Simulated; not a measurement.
# In2S: one candidate structure, part 2 of 3

Where does In2S go from the start given, MoSi2 (C11b) type (I4/mmm, No. 139)?

DFT PBE, scalar-relativistic, plane waves, PAW. The steps go on from the part before.

## Step 4: The relaxation (candidate A)

File input.yaml:

```yaml
crystal:
  lattice:
    - [-1.7854909264, 1.7854909264, 6.2051035951]
    - [1.7854909264, -1.7854909264, 6.2051035951]
    - [1.7854909264, 1.7854909264, -6.2051035951]
  atoms:
    - { symbol: In, position: [0.6339454849, 0.6339454849, 0.0] }
    - { symbol: In, position: [0.3660545151, 0.3660545151, 0.0] }
    - { symbol: S, position: [0.0, 0.0, 0.0] }
basis:
  ecutwfc: 420
kpoints:
  mp_grid: { grid: [18, 18, 18] }
hamiltonian:
  xc: pbe
scf:
  occupations: { method: gaussian, width: 0.1 }
output:
  forces: true
  stress: true
  eigenvalues: true
relax:
  adjacent_minimum: "off"
  f_tol: 0.01
  max_steps: 80
  cell: { stress_tol: 0.05 }
```

The run is started by

```sh
$ dft run input.yaml --threads 1 --pin off --max-ram 2560MiB --backend cpu --events-out ev --progress --plain --runs-dir out
```

Output:

```text
Warning: RAYON_NUM_THREADS=1 ignored (pool sized by the plan → 1); use --threads N
basis.fft_grid_basis auto: the FFT boxes are laid along the combinations [[1, 0, 1], [0, 1, 1], [0, 0, 1]] of the cell's own vectors, 3.571, 3.571 and 6.699 Å long. The dense box has 24×24×45 points. Along the cell's own vectors, as sized, it would have 45×45×45, 3.52 times as many. Of the 16 symmetry operations that the crystal satisfies within crystal.symmetry.tolerance (time reversal apart; of a slab, those that keep its plane) the dense box along the cell's own vectors carries 16, and the one as laid loses 12 of those. basis.fft_grid_basis: typed keeps the cell's own vectors: state it where this run's energies or levels are differenced outside the engine with another run's, or held beside a run that keeps those vectors.
Engine: dft, x86_64-unknown-linux-gnu
Pseudopotentials: kind: paw
Pseudopotential: In, paw, valence charge 13, recommended cutoff 420 eV (normal), In.paw
Pseudopotential: S, paw, valence charge 6, recommended cutoff 420 eV (normal), S.paw
Functional definition: PBE
  parameter kappa = 0.804
  parameter beta = 0.06672455060314922
  exchange = pbe_x(kappa = kappa, mu = beta*pi^2/3)
  correlation = pbe_c(beta = beta)
Crystal: 3 atoms, lattice volume = 79.127 Å³
Basis set: ecut = 420 eV, 1533 PW (Γ), FFT grids on a1+a3, a2+a3, a3, exchange–correlation on 48×48×90 points (8 copies of the dense FFT grid, shifted against one another)
Bands: 20, of which v1, the nominal top of the filled ones, is band 16 counted from 1 (15 counted from 0)
Symmetry: 16 space group operations
Space group: I4/mmm (ITA 139), of the structure as read, at distance tolerance 4.3e-5 Å
k-points: 480 of 5832
Non-local potential: In, projectors of the file, l = 0: 2, l = 1: 2, l = 2: 2, l = 3: 2
Non-local potential: S, projectors of the file, l = 0: 2, l = 1: 2, l = 2: 2
PAW form: soft (Blöchl's): semilocal exchange-correlation on the pseudo side does not see the compensation charge
PAW one-centre angular grid: In, 590 points (default); XC on 64 Gauss nodes
PAW one-centre angular grid: S, 110 points (default); XC on 64 Gauss nodes
Initial density: superposition of atomic densities (neutral atoms: chi_scale 0, normalization atom), corrected by the library's trained network
Initial wavefunctions: pseudopotential atomic-orbital guess
Functional: x = pbe(κ = 0.804, μ = 0.2195149727645171), c = pbe(β = 0.06672455060314922)
SCF iter   1: F=—  HF=-12098.337358 eV  |F-HF|=—  |Δ(HF+E_count)|=         —  Δρ=1.16e-3  dr2=1.15e-3  ethr=1.77e-3  ⟨swp⟩=5.6  Hψ=45418  notcnv=0
preconditioner: auto → Kerker (q_TF=auto, 2.346 Å⁻¹)  [metal: Δε(μ)=0.012 eV  Ē_g=13.734 eV  σ=0.100 eV  W_gap=0.06  n_scr=20 (ndim 8)  ℏωp=23.6 eV  f_vac=0.000  D(μ)=0.58/eV (n_scr^D=2)]
SCF iter   2: F=—  HF=-12098.335570 eV  |F-HF|=—  |Δ(HF+E_count)|=   1.79e-3  Δρ=6.89e-4  dr2=2.55e-4  ethr=3.58e-6  ⟨swp⟩=2.0  Hψ=19182  notcnv=0
SCF iter   3: F=—  HF=-12098.335726 eV  |F-HF|=—  |Δ(HF+E_count)|=   1.56e-4  Δρ=3.37e-4  dr2=7.49e-5  ethr=7.98e-7  ⟨swp⟩=2.1  Hψ=16525  notcnv=0
SCF iter   4: F=—  HF=-12098.335914 eV  |F-HF|=—  |Δ(HF+E_count)|=   1.88e-4  Δρ=7.69e-5  dr2=7.03e-6  ethr=2.34e-7  ⟨swp⟩=2.0  Hψ=12255  notcnv=0
SCF iter   5: F=—  HF=-12098.335915 eV  |F-HF|=—  |Δ(HF+E_count)|=   9.16e-7  Δρ=2.13e-5  dr2=5.46e-7  ethr=2.20e-8  ⟨swp⟩=2.4  Hψ=14316  notcnv=0
SCF iter   6: F=-12098.335915 eV  HF=-12098.335915 eV  |F-HF|=1.12e-8  |Δ(HF+E_count)|=   9.15e-8  Δρ=5.95e-6  dr2=2.85e-8  ethr=3.13e-10  ⟨swp⟩=5.9  Hψ=44969  notcnv=0
SCF 1 converged in 6 iterations: F = -12098.335915 eV  dr2 = 2.85e-8
relax step   1: F+E_penalty+E_count = -12098.33591481 eV  Δ(F+E_penalty+E_count) = +0.000e0 eV  max|allowed force component| = 4.027e-2 eV/Å  Δτ_max = 0.0000 Å  P = +0.058 GPa  Ω = 79.127 Å³  (6 SCF iters, dr2 threshold 1.00e-7 eV, accepted)
Crystal: 3 atoms, lattice volume = 78.838 Å³
Initial density: handed on by an earlier stage of this run
Initial wavefunctions: those handed on with the density
iter 1 solved again at ethr=1.08e-6 eV; its pass at ethr=3.10e-3 eV (dr2=3.46e-4 eV) is discarded
SCF iter   1: F=—  HF=-12098.336732 eV  |F-HF|=—  |Δ(HF+E_count)|=         —  Δρ=5.46e-4  dr2=3.61e-4  ethr=1.08e-6  ⟨swp⟩=2.5  Hψ=55125  notcnv=0
preconditioner: auto → Kerker (q_TF=auto, 2.348 Å⁻¹)  [metal: Δε(μ)=0.018 eV  Ē_g=13.720 eV  σ=0.100 eV  W_gap=0.10  n_scr=20 (ndim 8)  ℏωp=23.7 eV  f_vac=0.000  D(μ)=0.62/eV (n_scr^D=2)]
SCF iter   2: F=—  HF=-12098.336666 eV  |F-HF|=—  |Δ(HF+E_count)|=   6.63e-5  Δρ=2.88e-4  dr2=1.09e-4  ethr=1.08e-6  ⟨swp⟩=2.1  Hψ=17006  notcnv=0
SCF iter   3: F=—  HF=-12098.336646 eV  |F-HF|=—  |Δ(HF+E_count)|=   1.98e-5  Δρ=6.76e-5  dr2=9.68e-6  ethr=3.42e-7  ⟨swp⟩=2.5  Hψ=17207  notcnv=0
SCF iter   4: F=—  HF=-12098.336770 eV  |F-HF|=—  |Δ(HF+E_count)|=   1.24e-4  Δρ=1.94e-5  dr2=7.69e-7  ethr=3.03e-8  ⟨swp⟩=2.5  Hψ=16414  notcnv=0
SCF iter   5: F=-12098.336770 eV  HF=-12098.336771 eV  |F-HF|=3.22e-8  |Δ(HF+E_count)|=   7.63e-8  Δρ=6.75e-6  dr2=8.63e-8  ethr=3.17e-10  ⟨swp⟩=6.4  Hψ=41020  notcnv=0
SCF 2 converged in 5 iterations: F = -12098.336770 eV  dr2 = 8.63e-8
relax step   2: F+E_penalty+E_count = -12098.33677049 eV  Δ(F+E_penalty+E_count) = -8.557e-4 eV  max|allowed force component| = 9.877e-3 eV/Å  Δτ_max = 0.0156 Å  P = -0.088 GPa  Ω = 78.838 Å³  energy of the carried Pulay correction = +5.803e-5 eV  (5 SCF iters, dr2 threshold 1.01e-7 eV, accepted)
Crystal: 3 atoms, lattice volume = 78.487 Å³
Basis set: ecut = 420 eV, 1525 PW (Γ), FFT grids on a1+a3, a2+a3, a3, exchange–correlation on 48×48×90 points (8 copies of the dense FFT grid, shifted against one another)
iter 1 solved again at ethr=5.50e-7 eV; its pass at ethr=3.10e-3 eV (dr2=1.76e-4 eV) is discarded
SCF iter   1: F=—  HF=-12098.337277 eV  |F-HF|=—  |Δ(HF+E_count)|=         —  Δρ=3.31e-4  dr2=1.56e-4  ethr=5.50e-7  ⟨swp⟩=3.0  Hψ=60466  notcnv=0
preconditioner: auto → Kerker (q_TF=auto, 2.349 Å⁻¹)  [metal: Δε(μ)=0.005 eV  Ē_g=13.728 eV  σ=0.100 eV  W_gap=0.03  n_scr=20 (ndim 8)  ℏωp=23.7 eV  f_vac=0.000  D(μ)=0.65/eV (n_scr^D=2)]
SCF iter   2: F=—  HF=-12098.337380 eV  |F-HF|=—  |Δ(HF+E_count)|=   1.03e-4  Δρ=1.91e-4  dr2=5.60e-5  ethr=4.89e-7  ⟨swp⟩=1.0  Hψ=9604  notcnv=0
SCF iter   3: F=—  HF=-12098.337373 eV  |F-HF|=—  |Δ(HF+E_count)|=   7.11e-6  Δρ=4.85e-5  dr2=6.04e-6  ethr=1.75e-7  ⟨swp⟩=1.8  Hψ=12196  notcnv=0
SCF iter   4: F=—  HF=-12098.337373 eV  |F-HF|=—  |Δ(HF+E_count)|=   3.45e-7  Δρ=1.50e-5  dr2=3.74e-7  ethr=1.89e-8  ⟨swp⟩=2.4  Hψ=13809  notcnv=0
SCF iter   5: F=-12098.337373 eV  HF=-12098.337373 eV  |F-HF|=7.01e-9  |Δ(HF+E_count)|=   6.14e-8  Δρ=4.24e-6  dr2=2.68e-8  ethr=5.75e-10  ⟨swp⟩=5.5  Hψ=37318  notcnv=0
SCF 3 converged in 5 iterations: F = -12098.337373 eV  dr2 = 2.68e-8
relax step   3: F+E_penalty+E_count = -12098.33737285 eV  Δ(F+E_penalty+E_count) = -6.024e-4 eV  max|allowed force component| = 1.480e-2 eV/Å  Δτ_max = 0.0093 Å  P = -0.106 GPa  Ω = 78.487 Å³  energy of the carried Pulay correction = +1.291e-4 eV  (5 SCF iters, dr2 threshold 1.84e-7 eV, accepted)
Crystal: 3 atoms, lattice volume = 77.905 Å³
Basis set: ecut = 420 eV, 1501 PW (Γ), FFT grids on a1+a3, a2+a3, a3, exchange–correlation on 48×48×90 points (8 copies of the dense FFT grid, shifted against one another)
iter 1 solved again at ethr=1.14e-6 eV; its pass at ethr=3.10e-3 eV (dr2=3.66e-4 eV) is discarded
SCF iter   1: F=—  HF=-12098.337758 eV  |F-HF|=—  |Δ(HF+E_count)|=         —  Δρ=4.32e-4  dr2=3.10e-4  ethr=1.14e-6  ⟨swp⟩=2.8  Hψ=60477  notcnv=0
preconditioner: auto → Kerker (q_TF=auto, 2.352 Å⁻¹)  [metal: Δε(μ)=0.004 eV  Ē_g=13.740 eV  σ=0.100 eV  W_gap=0.02  n_scr=20 (ndim 8)  ℏωp=23.8 eV  f_vac=0.000  D(μ)=0.70/eV (n_scr^D=2)]
SCF iter   2: F=—  HF=-12098.337722 eV  |F-HF|=—  |Δ(HF+E_count)|=   3.58e-5  Δρ=2.52e-4  dr2=1.12e-4  ethr=9.69e-7  ⟨swp⟩=1.0  Hψ=9603  notcnv=0
SCF iter   3: F=—  HF=-12098.337825 eV  |F-HF|=—  |Δ(HF+E_count)|=   1.03e-4  Δρ=6.75e-5  dr2=1.30e-5  ethr=3.50e-7  ⟨swp⟩=1.5  Hψ=9994  notcnv=0
SCF iter   4: F=—  HF=-12098.337824 eV  |F-HF|=—  |Δ(HF+E_count)|=   9.53e-7  Δρ=2.13e-5  dr2=6.06e-7  ethr=4.06e-8  ⟨swp⟩=2.2  Hψ=12976  notcnv=0
SCF iter   5: F=-12098.337824 eV  HF=-12098.337824 eV  |F-HF|=3.53e-9  |Δ(HF+E_count)|=   1.32e-7  Δρ=4.91e-6  dr2=3.20e-8  ethr=3.85e-10  ⟨swp⟩=6.5  Hψ=44475  notcnv=0
SCF 4 converged in 5 iterations: F = -12098.337824 eV  dr2 = 3.20e-8
relax step   4: F+E_penalty+E_count = -12098.33782368 eV  Δ(F+E_penalty+E_count) = -4.508e-4 eV  max|allowed force component| = 5.537e-3 eV/Å  Δτ_max = 0.0108 Å  P = -0.054 GPa  Ω = 77.905 Å³  energy of the carried Pulay correction = +2.483e-4 eV  (5 SCF iters, dr2 threshold 1.23e-7 eV, accepted)
Crystal: 3 atoms, lattice volume = 77.815 Å³
iter 1 solved again at ethr=2.65e-8 eV; its pass at ethr=3.10e-3 eV (dr2=8.47e-6 eV) is discarded
SCF iter   1: F=—  HF=-12098.337750 eV  |F-HF|=—  |Δ(HF+E_count)|=         —  Δρ=4.07e-5  dr2=7.01e-6  ethr=2.65e-8  ⟨swp⟩=2.1  Hψ=53354  notcnv=0
preconditioner: auto → Kerker (q_TF=auto, 2.353 Å⁻¹)  [metal: Δε(μ)=0.004 eV  Ē_g=13.748 eV  σ=0.100 eV  W_gap=0.02  n_scr=20 (ndim 8)  ℏωp=23.8 eV  f_vac=0.000  D(μ)=0.70/eV (n_scr^D=2)]
SCF iter   2: F=—  HF=-12098.337867 eV  |F-HF|=—  |Δ(HF+E_count)|=   1.17e-4  Δρ=2.52e-5  dr2=2.84e-6  ethr=2.19e-8  ⟨swp⟩=1.0  Hψ=9605  notcnv=0
SCF iter   3: F=—  HF=-12098.337867 eV  |F-HF|=—  |Δ(HF+E_count)|=   5.80e-7  Δρ=9.34e-6  dr2=2.85e-7  ethr=8.87e-9  ⟨swp⟩=1.8  Hψ=10275  notcnv=0
SCF iter   4: F=—  HF=-12098.337867 eV  |F-HF|=—  |Δ(HF+E_count)|=   5.00e-8  Δρ=3.35e-6  dr2=1.13e-8  ethr=8.91e-10  ⟨swp⟩=2.2  Hψ=12594  notcnv=0
SCF iter   5: F=-12098.337867 eV  HF=-12098.337867 eV  |F-HF|=2.00e-11  |Δ(HF+E_count)|=  2.47e-10  Δρ=1.14e-6  dr2=1.19e-9  ethr=3.19e-11  ⟨swp⟩=4.8  Hψ=36058  notcnv=0
SCF 5 converged in 5 iterations: F = -12098.337867 eV  dr2 = 1.19e-9
relax step   5: F+E_penalty+E_count = -12098.33786652 eV  Δ(F+E_penalty+E_count) = -4.284e-5 eV  max|allowed force component| = 5.503e-4 eV/Å  Δτ_max = 0.0005 Å  P = -0.007 GPa  Ω = 77.815 Å³  energy of the carried Pulay correction = +2.666e-4 eV  (5 SCF iters, dr2 threshold 1.02e-8 eV, accepted)
Initial wavefunctions: pseudopotential atomic-orbital guess (no wavefunctions were taken with the density)
iter 1 solved again at ethr=3.69e-7 eV; its pass at ethr=3.10e-3 eV (dr2=1.18e-4 eV) is discarded
SCF iter   1: F=—  HF=-12098.337486 eV  |F-HF|=—  |Δ(HF+E_count)|=         —  Δρ=3.31e-5  dr2=1.43e-7  ethr=3.69e-7  ⟨swp⟩=2.3  Hψ=66988  notcnv=0
eigensolver tolerance schedule: the retry pair's looser diagonalisation over-reported the residual by 824.93 of it (diagonalisation noise at 0.11 of the residual, at the tolerance the schedule requests for it); recorded, not acted on — ethr = c·dr2/N_el stays at c = 1.0e-1
SCF iter   2: F=—  HF=-12098.337603 eV  |F-HF|=—  |Δ(HF+E_count)|=   1.18e-4  Δρ=1.73e-5  dr2=3.88e-8  ethr=4.47e-10  ⟨swp⟩=2.2  Hψ=17425  notcnv=0
SCF iter   3: F=—  HF=-12098.337603 eV  |F-HF|=—  |Δ(HF+E_count)|=   5.34e-8  Δρ=2.27e-6  dr2=3.35e-9  ethr=1.21e-10  ⟨swp⟩=2.0  Hψ=17216  notcnv=0
SCF iter   4: F=—  HF=-12098.337603 eV  |F-HF|=—  |Δ(HF+E_count)|=  6.06e-10  Δρ=1.34e-6  dr2=8.85e-10  ethr=1.05e-11  ⟨swp⟩=2.0  Hψ=17276  notcnv=0
SCF iter   5: F=—  HF=-12098.337603 eV  |F-HF|=—  |Δ(HF+E_count)|=  4.53e-10  Δρ=4.24e-7  dr2=1.06e-10  ethr=2.77e-12  ⟨swp⟩=2.0  Hψ=15494  notcnv=0
SCF iter   6: F=-12098.337603 eV  HF=-12098.337603 eV  |F-HF|=1.46e-11  |Δ(HF+E_count)|=  3.64e-11  Δρ=7.98e-8  dr2=9.35e-12  ethr=1.00e-12  ⟨swp⟩=6.0  Hψ=43911  notcnv=0
SCF 6 converged in 6 iterations: F = -12098.337603 eV  dr2 = 9.35e-12
relax step   6: F+E_penalty+E_count = -12098.33760335 eV  Δ(F+E_penalty+E_count) = +2.632e-4 eV  max|allowed force component| = 4.785e-4 eV/Å  Δτ_max = 0.0000 Å  P = -0.008 GPa  Ω = 77.815 Å³  stress off target by 1.00e-2 GPa  SCF on the basis re-selected at this cell (its energy is not comparable with the rows above)  (6 SCF iters)
basis re-selected at this cell: Δ(F+E_penalty+E_count) = +2.632e-4 eV, ΔP = -0.001 GPa vs the last step (what re-selecting the basis moved, of the pressure what is left beyond the Pulay correction that the steps carried, after the strain that the cell walked since its last selection, with what the two solves' SCF thresholds leave and, on support functions, any second-order correction that the steps lacked; it is no measure of the basis error at this ecutwfc). This SCF's stress stands 1.00e-2 GPa from its target on what of the cell is left free (relax.cell.stress_tol is 5.00e-2 GPa) and its largest allowed force component is 4.79e-4 eV/Å (relax.f_tol is 1.00e-2 eV/Å): within both
SCF converged after 6 iterations
Free energy (F): -12098.337603 eV
Harris-Foulkes:  -12098.337603 eV  (|F-HF|=1.46e-11)
Internal energy: -12098.334103 eV  (E = F + TS)
E sigma→0 (E₀):  -12098.335853 eV
Entropy (-TS):   -0.003500 eV (-1.167 meV/atom)
Fermi energy:    8.151825 eV
--- Per-component energies (eV) ---
  E_band       = -83.979696
  E_kinetic    = 585.408584
  E_local      = -2449.789836  (includes V_loc(G=0)·N_el)
  E_nonlocal   = 761.099864
  E_hartree    = 952.218159
  E_xc         = -528.630745
  E_vxc        = -286.391522  (∫ρ·V_xc dr)
  E_paw        = -8902.103961  (= ΣΔE_a)
  E_vpaw       = -598.743285  (= ΣTr[D̂ρ^β])
  E_aug_tail   = 0.000053  (compensation charges beyond the density's cutoff)
  E_ewald      = -2516.536222
  E_smearing   = -0.003500  (= −TS)
  E_closure    = 0.000000  (closes the sum)
  Σ components = -12098.337603   (vs F -12098.337603, Δ=0.00e0)
--- Forces (eV/Å), atoms counted from 1 ---
  atom   1  In     0.00000000    -0.00000000    -0.00047851
  atom   2  In    -0.00000000    -0.00000000     0.00047851
  atom   3  S      0.00000000    -0.00000000    -0.00000000
  max |Σ_I F_I| component: 1.04e-17 eV/Å
--- Stress (GPa, compression-positive) ---
       -0.010031      -0.000000       0.000000
       -0.000000      -0.010031      -0.000000
       -0.000000      -0.000000      -0.003588
  P = ⅓ Tr σ = -0.0079 GPa (-0.079 kbar)
--- Band table (eV; the first three rows and the last of 480) ---
  k-point 0: bands = ["-6.3541", "-6.3339", "-6.3244", "-6.2211", "-6.1801", "-6.1801", "-6.1780", "-6.1780", "-6.1601", "-6.1316", "-5.0148", "2.1255", "2.3990", "6.5549", "6.5549", "8.1146", "9.1742", "12.7089", "12.7089", "13.7393"]
  k-point 1: bands = ["-6.3466", "-6.3273", "-6.3223", "-6.2168", "-6.1965", "-6.1821", "-6.1799", "-6.1794", "-6.1608", "-6.1346", "-4.9597", "2.1542", "2.4655", "6.2018", "6.4411", "8.6050", "8.9817", "12.3023", "12.8036", "13.8489"]
  k-point 2: bands = ["-6.3248", "-6.3166", "-6.3084", "-6.2403", "-6.2060", "-6.1880", "-6.1831", "-6.1784", "-6.1667", "-6.1430", "-4.8051", "2.2226", "2.6652", "5.6932", "6.1373", "8.5141", "9.5068", "11.4685", "12.9629", "14.0621"]
  k-point 479: bands = ["-6.3666", "-6.3635", "-6.3213", "-6.2436", "-6.2436", "-6.1764", "-6.1530", "-6.1388", "-6.1129", "-6.1129", "-4.9691", "0.7659", "4.7333", "6.4775", "6.4935", "6.4935", "11.1617", "12.9193", "13.5788", "14.0489"]
--- Relaxed structure (5 steps of the walk, 5 accepted, 1 SCFs on fresh bases) ---
  F+E_penalty+E_count = -12098.33760335 eV   max|allowed force component| = 4.785e-4 eV/Å   (the final SCF, on the basis selected at the relaxed cell)
  cell:  # Å, volume = 77.8155 Å³
    - [-1.7885104084539405, 1.7885104084539405, 6.081673527371406]
    - [1.7885104084539405, -1.7885104084539405, 6.081673527371406]
    - [1.7885104084539405, 1.7885104084539405, -6.081673527371406]
  atoms:
    - { symbol: In, position: [0.6367799624084857, 0.6367799624084857, 1.3061846226985222e-35] }
    - { symbol: In, position: [0.36322003759151444, 0.36322003759151444, -1.896074452304306e-35] }
    - { symbol: S, position: [-9.31879943334962e-20, -9.318799433349621e-20, 5.898898296057842e-36] }
```

Run time: 6.3 min. Hardware: 1 thread of Intel Xeon Platinum 8259CL at 2.50GHz (Skylake/Cascade Lake), shared host; peak memory 0.91 GiB.

Step by step:

```csv
step,E - E(step 1) (eV/cell),largest force component (eV/Å),pressure (GPa),volume (Å³)
1,0.0000,0.0403,0.06,79.13
2,-0.0009,0.0099,-0.09,78.84
3,-0.0015,0.0148,-0.11,78.49
4,-0.0019,0.0055,-0.05,77.90
5,-0.0020,0.0006,-0.01,77.82
6,-0.0017,0.0005,-0.01,77.82
```

Step 1 is the start. Step 6 repeats the geometry before it on a plane-wave basis chosen anew for that cell, so its energy need not be comparable with the rows above.

Lengths and angles in the start's conventional setting:

|  | before | after | change |
| --- | --- | --- | --- |
| a (Å) | 3.571 | 3.577 | +0.2 % |
| b (Å) | 3.571 | 3.577 | +0.2 % |
| c (Å) | 12.410 | 12.163 | -2.0 % |
| volume (Å³/atom) | 26.38 | 25.94 | -1.7 % |
| shortest distance (Å) | 3.023 | 3.027 | +0.1 % |
| space group (0.01 Å) | I4/mmm | I4/mmm | same |

Forces and stress were held to the start's 16 operations: a distortion of lower symmetry was not tested.

## Step 5: Changing settings: mp_grid.grid [12, 12, 12], pseudopotentials.kind nc, eigensolver.kind davidson

File input.yaml:

```yaml
crystal:
  lattice:
    - [-1.7885104085, 1.7885104085, 6.0816735274]
    - [1.7885104085, -1.7885104085, 6.0816735274]
    - [1.7885104085, 1.7885104085, -6.0816735274]
  atoms:
    - { symbol: In, position: [0.6367799624, 0.6367799624, 0.0] }
    - { symbol: In, position: [0.3632200376, 0.3632200376, 0.0] }
    - { symbol: S, position: [0.0, 0.0, 0.0] }
basis:
  ecutwfc: 420
kpoints:
  mp_grid: { grid: [12, 12, 12] }
hamiltonian:
  xc: pbe
  pseudopotentials: { kind: nc }
scf:
  occupations: { method: gaussian, width: 0.1 }
  eigensolver: { kind: davidson }
output:
  forces: true
  eigenvalues: true
  stress: true
```

The run is started by

```sh
$ dft run input.yaml --threads 1 --pin off --max-ram 2560MiB --backend cpu --events-out ev --progress --plain --runs-dir out
```

Output, cut to the lines that bear on the results:

```text
Warning: basis.ecutwfc = 420 eV is below the records' recommended 952.398519 eV, and the density's cutoff is lower with it unless basis.ecutrho_ratio is high enough to keep the records' density cutoff: compare with a run at a higher cutoff
Warning: RAYON_NUM_THREADS=1 ignored (pool sized by the plan → 1); use --threads N
[...]
Pseudopotentials: kind: nc
Pseudopotential: In, nc, valence charge 13, recommended cutoff 952.398519 eV (normal), In.nc.paw
[...]
  atom   1  In     0.00000000    -0.00000000     0.05455110
  atom   2  In    -0.00000000     0.00000000    -0.05455110
  atom   3  S      0.00000000    -0.00000000    -0.00000000
[...]
--- Stress (GPa, compression-positive) ---
       -0.652674      -0.000000       0.000000
       -0.000000      -0.652674      -0.000000
       -0.000000      -0.000000      -0.695340
  P = ⅓ Tr σ = -0.6669 GPa (-6.669 kbar)
--- Band table (eV; the first three rows and the last of 163) ---
  k-point 0: bands = ["-6.5012", "-6.1433", "-6.0141", "-6.0141", "-5.9831", "-5.9831", "-5.9767", "-5.9583", "-5.8175", "-5.7746", "-4.6778", "2.3336", "2.6408", "6.9138", "6.9138", "8.3819", "9.3599", "12.9443", "12.9443", "14.2581"]
[...]
```

Wall time 27 s (1 thread of Intel Xeon Platinum 8259CL at 2.50GHz (Skylake/Cascade Lake), shared host); peak memory 0.42 GiB.

```csv
run,ending,energy change,pressure (GPa),gap (eV),force (eV/Å),cycles,time
step 4,converged,-,0.0,0.00,0.00,-,6.3 min
variant,converged,not comparable,-0.7,0.00,0.05,9,27 s
```

A change of potentials puts the total energy on another scale; the pressure goes from 0.0 to -0.7 GPa and the largest force goes from 0.00 to 0.05 eV/Å. The k-point mesh changed too. The cutoff is far under what these potentials recommend, so these values carry a basis error that can be large.

## Step 6: Stability test: the unmoved cell on a coarse mesh (candidate A)

File input.yaml:

```yaml
crystal:
  lattice:
    - [-3.5770208169, 0.0, 0.0]
    - [1.7885104085, -1.7885104085, 6.0816735274]
    - [0.0, 7.1540416338, 0.0]
  atoms:
    - { symbol: In, position: [0.6367799624, 0.2735599248, 0.3183899812] }
    - { symbol: In, position: [0.6367799624, 0.2735599248, 0.8183899812] }
    - { symbol: In, position: [0.3632200376, 0.7264400752, 0.1816100188] }
    - { symbol: In, position: [0.3632200376, 0.7264400752, 0.6816100188] }
    - { symbol: S, position: [0.0, 0.0, 0.5] }
    - { symbol: S, position: [1.0, 1.0, 0.0] }
basis:
  ecutwfc: 420
kpoints:
  mp_grid: { grid: [8, 8, 4] }
hamiltonian:
  xc: pbe
scf:
  occupations: { method: gaussian, width: 0.1 }
output:
  forces: true
  stress: true
  eigenvalues: true
```

The run is started by

```sh
$ dft run input.yaml --threads 1 --pin off --max-ram 2560MiB --backend cpu --events-out ev --progress --plain --runs-dir out
```

Output, cut to the lines that bear on the results:

```text
Warning: RAYON_NUM_THREADS=1 ignored (pool sized by the plan → 1); use --threads N
[...]
Pseudopotentials: kind: paw
Pseudopotential: In, paw, valence charge 13, recommended cutoff 420 eV (normal), In.paw
Pseudopotential: S, paw, valence charge 6, recommended cutoff 420 eV (normal), S.paw
Functional definition: PBE
[...]
Crystal: 6 atoms, lattice volume = 155.631 Å³
[...]
  atom   3  In     0.00000000     0.00000018     0.00950020
  atom   4  In     0.00000000     0.00000018     0.00950020
  atom   5  S      0.00000000     0.00000000     0.00000000
  atom   6  S     -0.00000000     0.00000000     0.00000000
[...]
--- Stress (GPa, compression-positive) ---
       -0.071009       0.000000      -0.000000
        0.000000      -0.071010       0.000002
       -0.000000       0.000002      -0.175882
  P = ⅓ Tr σ = -0.1060 GPa (-1.060 kbar)
--- Band table (eV; the first three rows and the last of 78) ---
[...]
```

Wall time 42 s (1 thread of Intel Xeon Platinum 8259CL at 2.50GHz (Skylake/Cascade Lake), shared host); peak memory 0.64 GiB.

The cell is 2 times the relaxed one, so that distortions of longer period can show.

[end of part 2 of 3]
